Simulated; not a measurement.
CH₆O₄Si, SMILES CO[Si](O)(O)O, a single point in a Gaussian basis

Computed with the program's Python interface.

The script reads `ch6o4si.xyz`:
```text
12

C    -0.36900   -1.35670    1.26380
O     0.60590   -0.76110    0.44540
Si    0.21670    0.51690   -0.54870
O     1.65550    0.99970   -1.37300
O    -0.90080    0.07030   -1.63610
O    -0.26700    1.80200    0.36490
H     0.03780   -2.13670    1.83070
H    -1.19360   -1.69910    0.63360
H    -0.80380   -0.55910    2.00670
H     1.42810    1.73860   -1.94060
H    -0.69400   -0.71710   -2.10480
H     0.36130    2.04700    1.09220
```

At the Python prompt:
```pycon
>>> from pathlib import Path
>>> import json
>>> import warnings
>>> import dft as az
>>> warnings.simplefilter("ignore", az.DeckWarning)
>>> system = az.Crystal.molecule_from_extxyz("ch6o4si.xyz")
>>> calculation = (
...     system.calculation()
...     .basis(gaussian="cc-pVDZ")
...     .functional("pbe", dispersion="d4")
...     .orbitals()
... )
>>> done = calculation.run(runs_dir="out")
>>> data = done.report
>>> data["n_occupied"], data["n_virtual"]
([29, 29], [89, 89])
>>> for key in ("converged", "free_energy_ev", "reference_energy_ev", "n_frozen", "n_occupied", "n_virtual"):
...     print(f"{key:22s} {data[key]}")
...
converged              True
free_energy_ev         -17190.62646906142
reference_energy_ev    -17190.37267997863
n_frozen               0
n_occupied             [29, 29]
n_virtual              [89, 89]
>>> field = data["mean_field"]
>>> print("<S^2> =", round(abs(field["state"]["spin_squared"]), 4), " all-electron relativity setting:", field["relativity"])
<S^2> = 0.0  all-electron relativity setting: none
>>> print("passes:", field["passes"])
passes: {'evaluations': 16, 'products': 12}
>>> if "symmetry" in field:
...     print("occupied orbitals by irrep:", field["symmetry"]["occupied"])
...
occupied orbitals by irrep: [{'A': 29}, {'A': 29}]
>>> lines = Path(data["orbitals_path"]).read_text().splitlines()
>>> field_of = lambda key: [line.split("=")[1].strip() for line in lines if line.startswith(key)]
>>> orbitals = [(27.211386 * float(e), s, float(n)) for e, s, n in zip(field_of("Ene="), field_of("Spin="), field_of("Occup="))]
>>> homo = max(e for e, _, n in orbitals if n > 0.5)
>>> lumo = min(e for e, _, n in orbitals if n < 0.5)
>>> print(f"HOMO {homo:.3f} eV, LUMO {lumo:.3f} eV, gap {lumo - homo:.3f} eV")
HOMO -6.223 eV, LUMO -0.157 eV, gap 6.066 eV
>>> with open("ch6o4si.json", "w") as handle:
...     json.dump({k: data[k] for k in ("free_energy_ev", "reference_energy_ev", "n_occupied", "n_virtual")}, handle, indent=1)
...
```

`ch6o4si.json`, as written:
```json
{
 "free_energy_ev": -17190.62646906142,
 "reference_energy_ev": -17190.37267997863,
 "n_occupied": [
  29,
  29
 ],
 "n_virtual": [
  89,
  89
 ]
}
```

Caveats:
- Total energies depend on the basis set; only differences at equal settings carry meaning.
- The geometry is a force-field or estimated start, not a minimum of this method, and the basis set is short of its limit.
- Total less reference energy is the dispersion correction.
- Levels such as HOMO and LUMO are orbital energies: with these approximate functionals they aren't the ionisation energy and electron affinity, and their gap isn't the fundamental gap.
- Wall time of the script: 4 s on 1 thread of Arm Neoverse V1 (shared host), peak memory 0.21 GiB.
